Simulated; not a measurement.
**Ti3CuBr: one candidate of a structure search**

The task: take a trial cell of Ti3CuBr to zero force and stress.

Program: an electronic-structure code. Level of theory: DFT PBE, scalar-relativistic, plane waves, PAW. These are calculated values, not measurements.

## 1. The starting structure

Symmetry: P4/mmm, No. 123, tetragonal system. The conventional cell has a = 4.505 Å, b = 4.505 Å, c = 4.887 Å, α = 90.00°, β = 90.00°, γ = 90.00°. Around Ti (site symmetry 4/mmm) lie 2 Cu at 2.44 Å. Around Ti (site symmetry mmm) lie 2 Cu at 2.25 Å and 2 Br at 2.25 Å. Around Cu (site symmetry 4/mmm) lie 6 Ti at 2.25 to 2.44 Å. Br (site symmetry 4/mmm) has 4 Ti at 2.25 Å as nearest neighbours.

As a file:

```
CELL_PARAMETERS angstrom
4.50471 0.00000 0.00000
0.00000 4.50471 0.00000
0.00000 0.00000 4.88672
ATOMIC_POSITIONS crystal
Ti 0.50000 0.50000 0.50000
Ti 0.00000 0.50000 0.00000
Ti 0.50000 0.00000 0.00000
Cu 0.50000 0.50000 0.00000
Br 0.00000 0.00000 0.00000
```

Recipe of the guess: random cell by space group and Wyckoff sites (P4/mmm, No. 123). Its size is a rough estimate.

## 2. Probe: one point on a coarse mesh

File input.yaml:

```yaml
crystal:
  lattice:
    - [4.50471181, 0.0, 0.0]
    - [0.0, 4.50471181, 0.0]
    - [0.0, 0.0, 4.88671764]
  atoms:
    - { symbol: Ti, position: [0.5, 0.5, 0.5], spin: 1.0 }
    - { symbol: Ti, position: [0.0, 0.5, 0.0], spin: 1.0 }
    - { symbol: Ti, position: [0.5, 0.0, 0.0], spin: 1.0 }
    - { symbol: Cu, position: [0.5, 0.5, 0.0], spin: 1.0 }
    - { symbol: Br, position: [0.0, 0.0, 0.0] }
basis:
  ecutwfc: 420
kpoints:
  mp_grid: { grid: [4, 4, 4] }
hamiltonian:
  xc: pbe
scf:
  occupations: { method: gaussian, width: 0.1 }
  lower_state_search: "off"
output:
  forces: true
  stress: true
  eigenvalues: true
  populations: true
magnetization:
  spin_polarized: true
```

Command:

```
dft run input.yaml --threads 1 --pin off --max-ram 2560MiB --backend cpu --events-out ev --progress --plain --runs-dir out
```

The log of the run, shortened:

```text
[...]
SCF converged after 26 iterations
Magnetization: 0.3681 μB (31.1840 up, 30.8160 down)
Absolute magnetization: 1.4472 μB (∫|ρ↑−ρ↓|, with the PAW one-centre terms)
Spin contamination: 0.3458 ħ² per cell (⟨S²⟩ above its minimum at these occupations)
Per-site moments (μB) at R_I (Å): [(0.6429204282419536, 1.00788551325), (-0.18146167158234247, 0.9290968108125), (-0.18146167158234217, 0.9290968108125), (-0.0014896441490222416, 0.9290968108125), (0.008968284674052624, 0.9290968108125)]
Free energy (F): -16902.651574 eV
[...]
E sigma→0 (E₀):  -16902.639641 eV
Entropy (-TS):   -0.023866 eV (-4.773 meV/atom)
Fermi energy:    10.809944 eV
[...]
  atom   2  Ti     0.00000000     0.00000000     0.00000000
  atom   3  Ti     0.00000000     0.00000000     0.00000000
  atom   4  Cu     0.00000000     0.00000000     0.00000000
  atom   5  Br    -0.00000000     0.00000000     0.00000000
[...]
--- Stress (GPa, compression-positive) ---
       33.469183       0.000000       0.000000
        0.000000      33.469183       0.000000
        0.000000       0.000000      -3.044946
  P = ⅓ Tr σ = 21.2978 GPa (212.978 kbar)
--- Band table (eV; the first three rows and the last of 36) ---
[...]
--- Löwdin populations: 5 sites ---
  site symbol       q [e]    m [muB]
     0     Ti     11.7068     0.9786
     1     Ti     12.1204    -0.3119
     2     Ti     12.1204    -0.3119
     3     Cu     18.6803     0.0006
     4     Br      6.5969     0.0179
  spilling = 0.012503 (of n_electrons = 62.000000)
```

It took 46 s on 1 thread of Intel Xeon at 2.50GHz (Skylake/Cascade Lake), shared host; peak memory 0.47 GiB.

By site:

```tsv
atom	moment in the atom's sphere (μB)	Löwdin electrons
Ti1	0.64	11.71
Ti2	-0.18	12.12
Ti3	-0.18	12.12
Cu4	0.00	18.68
Br5	0.01	6.60
```

The Löwdin counts miss 0.77 of the 62 electrons, which the atomic orbitals do not span, so they are no charges.

Read-out: pressure 21.3 GPa, largest force 0.00 eV/Å, gap on this mesh none (metal). A guess like this is first relaxed loosely on the coarse mesh.

## 3. Rough relaxation on the coarse mesh

Changes to input.yaml since step 2:

```diff
@@ -27 +27,6 @@
   spin_polarized: true
+relax:
+  adjacent_minimum: "off"
+  f_tol: 0.04
+  max_steps: 70
+  cell: { stress_tol: 0.4 }
```

Command:

```
dft run input.yaml --threads 1 --pin off --max-ram 2560MiB --backend cpu --events-out ev --progress --plain --runs-dir out
```

The log of the run:

```text
Warning: RAYON_NUM_THREADS=1 ignored (pool sized by the plan → 1); use --threads N
Engine: dft, x86_64-unknown-linux-gnu
Pseudopotentials: kind: paw
Pseudopotential: Ti, paw, valence charge 12, recommended cutoff 420 eV (normal), Ti.paw
Pseudopotential: Cu, paw, valence charge 19, recommended cutoff 420 eV (normal), Cu.paw
Pseudopotential: Br, paw, valence charge 7, recommended cutoff 420 eV (normal), Br.paw
Functional definition: PBE
  parameter kappa = 0.804
  parameter beta = 0.06672455060314922
  exchange = pbe_x(kappa = kappa, mu = beta*pi^2/3)
  correlation = pbe_c(beta = beta)
Crystal: 5 atoms, lattice volume = 99.163 Å³
Basis set: ecut = 420 eV, 1961 PW (Γ), exchange–correlation on 64×64×72 points (8 copies of the dense FFT grid, shifted against one another)
Bands: 40, of which v1, the nominal top of the filled ones, is band 31 counted from 1 (30 counted from 0)
Symmetry: 16 space group operations
Space group: P4/mmm (ITA 123), of the structure as read, at distance tolerance 4.6e-5 Å
Magnetic group: BNS 123.339 (UNI 999), of the structure as read, at distance tolerance 4.6e-5 Å
k-points: 18 of 64
Non-local potential: Ti, projectors of the file, l = 0: 3, l = 1: 2, l = 2: 3, l = 3: 1
Non-local potential: Cu, projectors of the file, l = 0: 3, l = 1: 2, l = 2: 3, l = 3: 1
Non-local potential: Br, projectors of the file, l = 0: 2, l = 1: 2, l = 2: 2
PAW form: soft (Blöchl's): semilocal exchange-correlation on the pseudo side does not see the compensation charge
PAW one-centre angular grid: Ti, 590 points (default); XC on 64 Gauss nodes
PAW one-centre angular grid: Cu, 590 points (default); XC on 64 Gauss nodes
PAW one-centre angular grid: Br, 110 points (default); XC on 64 Gauss nodes
Initial density: superposition of atomic densities (chi_scale 0.1, normalization cell, long waves kept (reshape's long-wave potential 0.00 eV rms))
Starting moments: Σ|m| = 4 μB on 4 of 5 sites
Initial wavefunctions: pseudopotential atomic-orbital guess
Functional: x = pbe(κ = 0.804, μ = 0.2195149727645171), c = pbe(β = 0.06672455060314922)
SCF iter   1: F=—  HF=-16905.972579 eV  |F-HF|=—  |Δ(HF+E_count)|=         —  Δρ=5.95e-2 (↑5.93e-2 ↓5.95e-2)  dr2=1.41e1  dr2_m=1.72e0  M=2.668 μB ∫|m|=2.756 μB  β_m=0.30  ethr=3.10e-3  ⟨swp⟩=5.8  Hψ=5211  notcnv=0
preconditioner: auto → Kerker (q_TF=auto, 2.523 Å⁻¹)  [metal: Δε(μ)=0.024 eV  Ē_g=5.697 eV  σ=0.100 eV  W_gap=0.14  n_scr=26 (ndim 8)  ℏωp=20.4 eV  f_vac=0.020  D(μ)=6.64/eV (n_scr^D=80)]
spin=Collinear: Kerker preconditioning applied to the charge; magnetization (m = ρ↑ − ρ↓) channel mixes plain (no charge-response kernel on spin).
SCF iter   2: F=—  HF=-16904.363588 eV  |F-HF|=—  |Δ(HF+E_count)|=    1.61e0  Δρ=4.41e-2 (↑4.41e-2 ↓4.23e-2)  dr2=7.51e0  dr2_m=1.08e0  M=2.593 μB ∫|m|=2.656 μB  β_m=0.30  ethr=3.10e-3  ⟨swp⟩=2.1  Hψ=2414  notcnv=0  defer=80
SCF iter   3: F=—  HF=-16903.183603 eV  |F-HF|=—  |Δ(HF+E_count)|=    1.18e0  Δρ=4.55e-2 (↑4.55e-2 ↓3.24e-2)  dr2=4.68e0  dr2_m=8.89e-1  M=1.776 μB ∫|m|=1.831 μB  β_m=0.30  ethr=3.10e-3  ⟨swp⟩=2.9  Hψ=2576  notcnv=0  defer=78
SCF iter   4: F=—  HF=-16902.705706 eV  |F-HF|=—  |Δ(HF+E_count)|=   4.78e-1  Δρ=3.08e-2 (↑3.08e-2 ↓1.89e-2)  dr2=6.73e-1  dr2_m=4.82e-1  M=1.770 μB ∫|m|=1.802 μB  β_m=0.30  ethr=3.10e-3  ⟨swp⟩=2.1  Hψ=2168  notcnv=0  defer=95
SCF iter   5: F=—  HF=-16902.578553 eV  |F-HF|=—  |Δ(HF+E_count)|=   1.27e-1  Δρ=1.92e-2 (↑1.92e-2 ↓1.91e-2)  dr2=2.64e-1  dr2_m=2.91e-1  M=1.658 μB ∫|m|=1.683 μB  β_m=0.30  ethr=1.09e-3  ⟨swp⟩=2.1  Hψ=2113  notcnv=0  defer=93
SCF iter   6: F=—  HF=-16902.581892 eV  |F-HF|=—  |Δ(HF+E_count)|=   3.34e-3  Δρ=1.50e-2 (↑1.50e-2 ↓1.39e-2)  dr2=8.08e-2  dr2_m=1.77e-1  M=1.541 μB ∫|m|=1.563 μB  β_m=0.30  ethr=4.26e-4  ⟨swp⟩=2.3  Hψ=1926  notcnv=0  defer=79
SCF iter   7: F=—  HF=-16902.593394 eV  |F-HF|=—  |Δ(HF+E_count)|=   1.15e-2  Δρ=1.35e-2 (↑1.05e-2 ↓1.35e-2)  dr2=1.07e-1  dr2_m=1.18e-1  M=1.407 μB ∫|m|=1.426 μB  β_m=0.30  ethr=1.30e-4  ⟨swp⟩=2.0  Hψ=2168  notcnv=0  defer=79
SCF iter   8: F=—  HF=-16902.602996 eV  |F-HF|=—  |Δ(HF+E_count)|=   9.60e-3  Δρ=9.53e-3 (↑8.97e-3 ↓9.53e-3)  dr2=1.63e-2  dr2_m=7.45e-2  M=1.333 μB ∫|m|=1.350 μB  β_m=0.30  ethr=1.30e-4  ⟨swp⟩=2.0  Hψ=1730  notcnv=0  defer=79
SCF iter   9: F=—  HF=-16902.614094 eV  |F-HF|=—  |Δ(HF+E_count)|=   1.11e-2  Δρ=7.59e-3 (↑7.45e-3 ↓7.59e-3)  dr2=7.99e-3  dr2_m=5.02e-2  M=1.245 μB ∫|m|=1.261 μB  β_m=0.30  ethr=2.63e-5  ⟨swp⟩=2.0  Hψ=1614  notcnv=0  defer=79
Mixer restart at iter 9: flushing history
spin-set hold released at iteration 9 (site moments contracting): the magnetisation degrees of freedom join the quasi-Newton model from the next iteration; the mixer history was flushed
SCF iter  10: F=—  HF=-16902.621200 eV  |F-HF|=—  |Δ(HF+E_count)|=   7.11e-3  Δρ=6.27e-3 (↑6.27e-3 ↓5.83e-3)  dr2=6.33e-3  dr2_m=3.25e-2  M=1.187 μB ∫|m|=1.205 μB  β_m=0.65  ethr=1.29e-5  ⟨swp⟩=1.9  Hψ=1552  notcnv=0  defer=79
SCF iter  11: F=—  HF=-16902.637026 eV  |F-HF|=—  |Δ(HF+E_count)|=   1.58e-2  Δρ=5.34e-3 (↑5.19e-3 ↓5.34e-3)  dr2=9.95e-2  dr2_m=1.38e-2  M=1.025 μB ∫|m|=1.048 μB  β_m=0.82  ethr=1.02e-5  ⟨swp⟩=2.0  Hψ=2467  notcnv=0  defer=79
SCF iter  12: F=—  HF=-16902.642569 eV  |F-HF|=—  |Δ(HF+E_count)|=   5.54e-3  Δρ=1.55e-3 (↑1.55e-3 ↓9.52e-4)  dr2=2.33e-3  dr2_m=1.24e-3  M=0.813 μB ∫|m|=0.904 μB  β_m=0.91  ethr=1.02e-5  ⟨swp⟩=2.1  Hψ=2561  notcnv=0  defer=79
SCF iter  13: F=—  HF=-16902.646498 eV  |F-HF|=—  |Δ(HF+E_count)|=   3.93e-3  Δρ=1.70e-3 (↑1.29e-3 ↓1.70e-3)  dr2=4.64e-3  dr2_m=6.91e-4  M=0.677 μB ∫|m|=0.893 μB  β_m=0.79  ethr=3.75e-6  ⟨swp⟩=2.1  Hψ=2657  notcnv=0  defer=74
SCF iter  14: F=—  HF=-16902.647518 eV  |F-HF|=—  |Δ(HF+E_count)|=   1.02e-3  Δρ=1.61e-3 (↑1.61e-3 ↓1.22e-3)  dr2=3.62e-3  dr2_m=5.65e-4  M=0.603 μB ∫|m|=0.922 μB  β_m=0.76  ethr=3.75e-6  ⟨swp⟩=2.0  Hψ=2538  notcnv=0  defer=74
SCF iter  15: F=—  HF=-16902.648212 eV  |F-HF|=—  |Δ(HF+E_count)|=   6.93e-4  Δρ=1.01e-3 (↑1.01e-3 ↓5.57e-4)  dr2=7.74e-4  dr2_m=4.28e-4  M=0.536 μB ∫|m|=0.972 μB  β_m=0.56  ethr=3.75e-6  ⟨swp⟩=2.0  Hψ=1851  notcnv=0  defer=74
SCF iter  16: F=—  HF=-16902.649499 eV  |F-HF|=—  |Δ(HF+E_count)|=   1.29e-3  Δρ=8.37e-4 (↑8.37e-4 ↓5.21e-4)  dr2=3.06e-4  dr2_m=3.95e-4  M=0.441 μB ∫|m|=1.073 μB  β_m=0.59  ethr=1.25e-6  ⟨swp⟩=2.1  Hψ=2326  notcnv=0  defer=74
SCF iter  17: F=—  HF=-16902.650779 eV  |F-HF|=—  |Δ(HF+E_count)|=   1.28e-3  Δρ=5.84e-4 (↑5.12e-4 ↓5.84e-4)  dr2=2.76e-4  dr2_m=1.88e-4  M=0.370 μB ∫|m|=1.203 μB  β_m=0.49  ethr=4.93e-7  ⟨swp⟩=2.9  Hψ=2484  notcnv=0  defer=74
SCF iter  18: F=—  HF=-16902.651351 eV  |F-HF|=—  |Δ(HF+E_count)|=   5.71e-4  Δρ=3.27e-4 (↑3.27e-4 ↓2.45e-4)  dr2=2.89e-5  dr2_m=6.69e-5  M=0.335 μB ∫|m|=1.328 μB  β_m=0.99  ethr=4.44e-7  ⟨swp⟩=2.9  Hψ=2493  notcnv=0  defer=72
SCF iter  19: F=—  HF=-16902.651368 eV  |F-HF|=—  |Δ(HF+E_count)|=   1.73e-5  Δρ=2.97e-4 (↑2.87e-4 ↓2.97e-4)  dr2=1.29e-4  dr2_m=4.54e-5  M=0.317 μB ∫|m|=1.432 μB  β_m=0.99  ethr=4.66e-8  ⟨swp⟩=3.2  Hψ=2984  notcnv=0  defer=74
SCF iter  20: F=—  HF=-16902.651288 eV  |F-HF|=—  |Δ(HF+E_count)|=   8.00e-5  Δρ=3.75e-4 (↑2.90e-4 ↓3.75e-4)  dr2=2.08e-4  dr2_m=7.30e-5  M=0.404 μB ∫|m|=1.326 μB  β_m=0.99  ethr=4.66e-8  ⟨swp⟩=3.4  Hψ=3062  notcnv=0  defer=70
SCF iter  21: F=—  HF=-16902.651576 eV  |F-HF|=—  |Δ(HF+E_count)|=   2.88e-4  Δρ=1.79e-4 (↑1.79e-4 ↓1.44e-4)  dr2=7.33e-5  dr2_m=2.60e-6  M=0.359 μB ∫|m|=1.439 μB  β_m=1.00  ethr=4.66e-8  ⟨swp⟩=3.2  Hψ=2929  notcnv=0  defer=71
SCF iter  22: F=—  HF=-16902.651575 eV  |F-HF|=—  |Δ(HF+E_count)|=   1.32e-6  Δρ=9.02e-5 (↑8.82e-5 ↓9.02e-5)  dr2=2.31e-5  dr2_m=6.03e-7  M=0.370 μB ∫|m|=1.433 μB  β_m=0.90  ethr=4.66e-8  ⟨swp⟩=2.1  Hψ=2116  notcnv=0  defer=71
SCF iter  23: F=—  HF=-16902.651570 eV  |F-HF|=—  |Δ(HF+E_count)|=   4.62e-6  Δρ=3.90e-5 (↑3.06e-5 ↓3.90e-5)  dr2=1.03e-6  dr2_m=9.78e-7  M=0.372 μB ∫|m|=1.431 μB  β_m=0.95  ethr=3.72e-8  ⟨swp⟩=2.0  Hψ=1718  notcnv=0  defer=71
SCF iter  24: F=—  HF=-16902.651574 eV  |F-HF|=—  |Δ(HF+E_count)|=   3.78e-6  Δρ=1.75e-5 (↑1.43e-5 ↓1.75e-5)  dr2=1.52e-6  dr2_m=5.54e-8  M=0.367 μB ∫|m|=1.445 μB  β_m=0.90  ethr=1.65e-9  ⟨swp⟩=3.0  Hψ=2593  notcnv=0  defer=71
iter 25 did not close the SCF: its close was put off for a magnetic moment that had not settled (scf_convergence_deferred on its scf_iter line)
SCF iter  25: F=-16902.651574 eV  HF=-16902.651574 eV  |F-HF|=5.98e-8  |Δ(HF+E_count)|=   1.34e-7  Δρ=4.19e-6 (↑4.19e-6 ↓3.42e-6)  dr2=8.17e-8  dr2_m=2.55e-9  M=0.368 μB ∫|m|=1.443 μB  β_m=0.93  ethr=1.61e-10  ⟨swp⟩=9.3  Hψ=6565  notcnv=0
iter 26 did not close the SCF: its close was put off until two iterations running show no level that it waits for move by more than its bar (scf_convergence_deferred on its scf_iter line)
SCF iter  26: F=-16902.651574 eV  HF=-16902.651574 eV  |F-HF|=2.32e-9  |Δ(HF+E_count)|=   3.91e-9  Δρ=1.19e-6 (↑1.19e-6 ↓1.17e-6)  dr2=4.53e-9  dr2_m=4.17e-10  M=0.368 μB ∫|m|=1.442 μB  β_m=0.79  ethr=1.32e-10  ⟨swp⟩=2.0  Hψ=4089  notcnv=0
SCF iter  27: F=-16902.651574 eV  HF=-16902.651574 eV  |F-HF|=2.44e-9  |Δ(HF+E_count)|=  5.02e-10  Δρ=9.15e-7 (↑9.15e-7 ↓6.03e-7)  dr2=3.32e-9  dr2_m=7.82e-11  M=0.368 μB ∫|m|=1.442 μB  ethr=7.31e-12  ⟨swp⟩=1.1  Hψ=3782  notcnv=0
WARN: the starting moments were not kept: 2 of 4 ended reversed and 1 kept their direction, counting a site from 0.1 of the cell's largest site moment. The largest reversed, site 2 (counted from 0, in the order of the report's site_moments_mub), started with +1.0 μB and closes at -1.8e-1 μB in its sphere. The net magnetisation is 3.6e-1 μB in size, at most 0.1 of the 4 μB that the starting moments add up to as vectors. The SCF closed on another magnetic arrangement than the starting moments describe; that does not show which of the two is lower. To try another start: change the starting moments (crystal.atoms[].spin, magnetization.per_species, magnetization.initial_magnetization, or on a non-collinear deck that types none of these the spinor_matrix: blocks that start its atoms; where the total moment is fixed, keep their sum and leave initial_magnetization as it is; typed ones take the place of any that the run laid by itself, positive ones on a crystal's lanthanoids without a Hubbard term where scf.initial_density.shell_occupations: [] is typed); see also scf.mixing.spin_hold.
SCF 1 converged in 27 iterations: F = -16902.651574 eV  dr2 = 3.32e-9
relax step   1: F+E_penalty+E_count = -16902.65157386 eV  Δ(F+E_penalty+E_count) = +0.000e0 eV  max|allowed force component| = 5.554e-28 eV/Å  Δτ_max = 0.0000 Å  P = +21.298 GPa  Ω = 99.163 Å³  (27 SCF iters, dr2 threshold 1.00e-7 eV, accepted)
[... from here on, the SCF cycles and remarks between the steps are left out ...]
relax step   2: F+E_penalty+E_count = -16904.06223313 eV  Δ(F+E_penalty+E_count) = -1.411e0 eV  max|allowed force component| = 6.863e-29 eV/Å  Δτ_max = 0.0000 Å  P = +7.974 GPa  Ω = 108.062 Å³  energy of the carried Pulay correction = -1.576e-3 eV  (15 SCF iters, dr2 threshold 5.00e-7 eV, accepted)
relax step   3: F+E_penalty+E_count = -16904.48430842 eV  Δ(F+E_penalty+E_count) = -4.221e-1 eV  max|allowed force component| = 1.152e-29 eV/Å  Δτ_max = 0.0000 Å  P = +2.369 GPa  Ω = 112.747 Å³  energy of the carried Pulay correction = -2.392e-3 eV  (14 SCF iters, dr2 threshold 5.00e-7 eV, accepted)
relax step   4: F+E_penalty+E_count = -16904.53749943 eV  Δ(F+E_penalty+E_count) = -5.319e-2 eV  max|allowed force component| = 3.547e-28 eV/Å  Δτ_max = 0.0000 Å  P = -0.604 GPa  Ω = 116.180 Å³  energy of the carried Pulay correction = -2.963e-3 eV  (15 SCF iters, dr2 threshold 5.00e-7 eV, accepted)
relax step   5: F+E_penalty+E_count = -16904.54020802 eV  Δ(F+E_penalty+E_count) = -2.709e-3 eV  max|allowed force component| = 3.037e-29 eV/Å  Δτ_max = 0.0000 Å  P = +0.034 GPa  Ω = 115.224 Å³  energy of the carried Pulay correction = -2.813e-3 eV  (10 SCF iters, dr2 threshold 5.00e-7 eV, accepted)
relax step   6: F+E_penalty+E_count = -16904.55871745 eV  Δ(F+E_penalty+E_count) = -1.851e-2 eV  max|allowed force component| = 3.140e-29 eV/Å  Δτ_max = 0.0000 Å  P = +0.420 GPa  Ω = 115.224 Å³  stress off target by 5.73e-1 GPa  SCF on the basis re-selected at this cell (its energy is not comparable with the rows above)  (10 SCF iters)
relax step   7: F+E_penalty+E_count = -16904.55982270 eV  Δ(F+E_penalty+E_count) = -1.105e-3 eV  max|allowed force component| = 1.246e-29 eV/Å  Δτ_max = 0.0000 Å  P = +0.048 GPa  Ω = 115.858 Å³  energy of the carried Pulay correction = -7.710e-5 eV  (10 SCF iters, dr2 threshold 5.00e-7 eV, accepted)
relax step   8: F+E_penalty+E_count = -16904.55989925 eV  Δ(F+E_penalty+E_count) = -7.656e-5 eV  max|allowed force component| = 2.146e-29 eV/Å  Δτ_max = 0.0000 Å  P = +0.045 GPa  Ω = 115.858 Å³  stress off target by 6.40e-2 GPa  SCF on the basis re-selected at this cell (its energy is not comparable with the rows above)  (7 SCF iters)
basis re-selected at this cell: Δ(F+E_penalty+E_count) = -7.656e-5 eV, ΔP = -0.002 GPa vs the last step (what re-selecting the basis moved, of the pressure what is left beyond the Pulay correction that the steps carried, after the strain that the cell walked since its last selection, with what the two solves' SCF thresholds leave and, on support functions, any second-order correction that the steps lacked; it is no measure of the basis error at this ecutwfc). This SCF's stress stands 6.40e-2 GPa from its target on what of the cell is left free (relax.cell.stress_tol is 4.00e-1 GPa) and its largest allowed force component is 2.15e-29 eV/Å (relax.f_tol is 4.00e-2 eV/Å): within both
SCF converged after 7 iterations
Magnetization: 0.0880 μB (31.0440 up, 30.9560 down)
Absolute magnetization: 2.0345 μB (∫|ρ↑−ρ↓|, with the PAW one-centre terms)
Spin contamination: 0.6615 ħ² per cell (⟨S²⟩ above its minimum at these occupations)
Per-site moments (μB) at R_I (Å): [(0.7402701553089851, 0.960872355376462), (-0.3450142368169487, 1.0285407252912955), (-0.3450142368169486, 1.0285407252912955), (-0.0024348684106334237, 0.960872355376462), (0.011858620932262278, 1.0285407252912955)]
Free energy (F): -16904.559899 eV
Harris-Foulkes:  -16904.559899 eV  (|F-HF|=4.26e-10)
Internal energy: -16904.535425 eV  (E = F + TS)
E sigma→0 (E₀):  -16904.547662 eV
Entropy (-TS):   -0.024474 eV (-4.895 meV/atom)
Fermi energy:    8.895929 eV
--- Per-component energies (eV) ---
  E_band       = -1187.797721
  E_kinetic    = 1246.564749
  E_local      = -10540.035113  (includes V_loc(G=0)·N_el)
  E_nonlocal   = 479.121220
  E_hartree    = 4584.675365
  E_xc         = -643.783131
  E_vxc        = -581.482993  (∫ρ·V_xc dr)
  E_paw        = -7044.816591  (= ΣΔE_a)
  E_vpaw       = -961.314837  (= ΣTr[D̂ρ^β])
  E_aug_tail   = 0.000638  (compensation charges beyond the density's cutoff)
  E_ewald      = -4986.262562
  E_smearing   = -0.024474  (= −TS)
  E_closure    = -0.000000  (closes the sum)
  Σ components = -16904.559899   (vs F -16904.559899, Δ=0.00e0)
--- Forces (eV/Å), atoms counted from 1 ---
  atom   1  Ti     0.00000000    -0.00000000     0.00000000
  atom   2  Ti     0.00000000     0.00000000     0.00000000
  atom   3  Ti     0.00000000     0.00000000     0.00000000
  atom   4  Cu    -0.00000000     0.00000000     0.00000000
  atom   5  Br     0.00000000     0.00000000     0.00000000
  max |Σ_I F_I| component: 1.89e-29 eV/Å
--- Stress (GPa, compression-positive) ---
        0.063983       0.000000       0.000000
        0.000000       0.063983       0.000000
        0.000000       0.000000       0.008486
  P = ⅓ Tr σ = 0.0455 GPa (0.455 kbar)
--- Band table (eV; the first three rows and the last of 36) ---
  k-point 0 ↑: bands = ["-104.9963", "-62.5138", "-62.2553", "-62.2553", "-48.8955", "-48.3196", "-48.3116", "-25.1960", "-25.1960", "-25.0856", "-24.8055", "-24.8055", "-24.5131", "-24.5060", "-24.4942", "-24.4942", "-9.0839", "2.8214", "2.8214", "3.2306", "3.7979", "4.2208", "4.4245", "4.4245", "4.5742", "4.6230", "7.2517", "7.9898", "8.3028", "8.7302", "8.7302", "9.3521", "9.6652", "9.6652", "9.7117", "10.3979", "10.6499", "10.6572", "10.6770", "10.6770"]
[... 3 lines left out ...]
--- Relaxed structure (6 steps of the walk, 6 accepted, 2 SCFs on fresh bases) ---
  F+E_penalty+E_count = -16904.55989925 eV   max|allowed force component| = 2.146e-29 eV/Å   (the final SCF, on the basis selected at the relaxed cell)
  cell:  # Å, volume = 115.8582 Å³
    - [4.986864122624463, 1.5932209192842984e-33, 0.0]
    - [1.5932209192842984e-33, 4.986864122624462, 0.0]
    - [0.0, 0.0, 4.658775056370725]
  atoms:
    - { symbol: Ti, position: [0.5, 0.5, 0.49999999999999994] }
    - { symbol: Ti, position: [2.2162604406109146e-34, 0.5, 0.0] }
    - { symbol: Ti, position: [0.5, -8.556580661972055e-35, 0.0] }
    - { symbol: Cu, position: [0.5, 0.5, 0.0] }
    - { symbol: Br, position: [2.2271158664531735e-34, -8.548230334401086e-35, 0.0] }
--- Löwdin populations: 5 sites ---
  site symbol       q [e]    m [muB]
     0     Ti     11.7897     1.1481
     1     Ti     11.8966    -0.5288
     2     Ti     11.8966    -0.5288
     3     Cu     18.7669    -0.0040
     4     Br      6.9183     0.0222
  spilling = 0.011804 (of n_electrons = 62.000000)
```

Run time: 3.7 min. Hardware: 1 thread of Intel Xeon at 2.50GHz (Skylake/Cascade Lake), shared host; peak memory 0.53 GiB.

The steps of the relaxation:

```
step  E - E(step 1) (eV/cell)  largest force component (eV/Å)  pressure (GPa)  volume (Å³)
   1                   0.0000                          0.0000           21.30        99.16
   2                  -1.4107                          0.0000            7.97       108.06
   3                  -1.8327                          0.0000            2.37       112.75
   4                  -1.8859                          0.0000           -0.60       116.18
   5                  -1.8886                          0.0000            0.03       115.22
   6                  -1.9071                          0.0000            0.42       115.22
   7                  -1.9082                          0.0000            0.05       115.86
   8                  -1.9083                          0.0000            0.05       115.86
```

Step 1 is the start. Steps 6, 8 each repeat the geometry before them on a plane-wave basis chosen anew, so the energy can jump there without any move.

|  | before | after | change |
| --- | --- | --- | --- |
| a (Å) | 4.505 | 4.987 | +10.7 % |
| b (Å) | 4.505 | 4.987 | +10.7 % |
| c (Å) | 4.887 | 4.659 | -4.7 % |
| volume (Å³/atom) | 19.83 | 23.17 | +16.8 % |
| shortest distance (Å) | 2.252 | 2.329 | +3.4 % |
| space group (0.01 Å) | P4/mmm | P4/mmm | same |

The run keeps the 16 symmetry operations of the start, so it could not have lowered the symmetry.

By site:

```tsv
atom	moment in the atom's sphere (μB)	Löwdin electrons
Ti1	0.74	11.79
Ti2	-0.35	11.90
Ti3	-0.35	11.90
Cu4	0.00	18.77
Br5	0.01	6.92
```

The Löwdin counts miss 0.73 of the 62 electrons, which the atomic orbitals do not span, so they are no charges.

(Continued in part 2 of 3.)
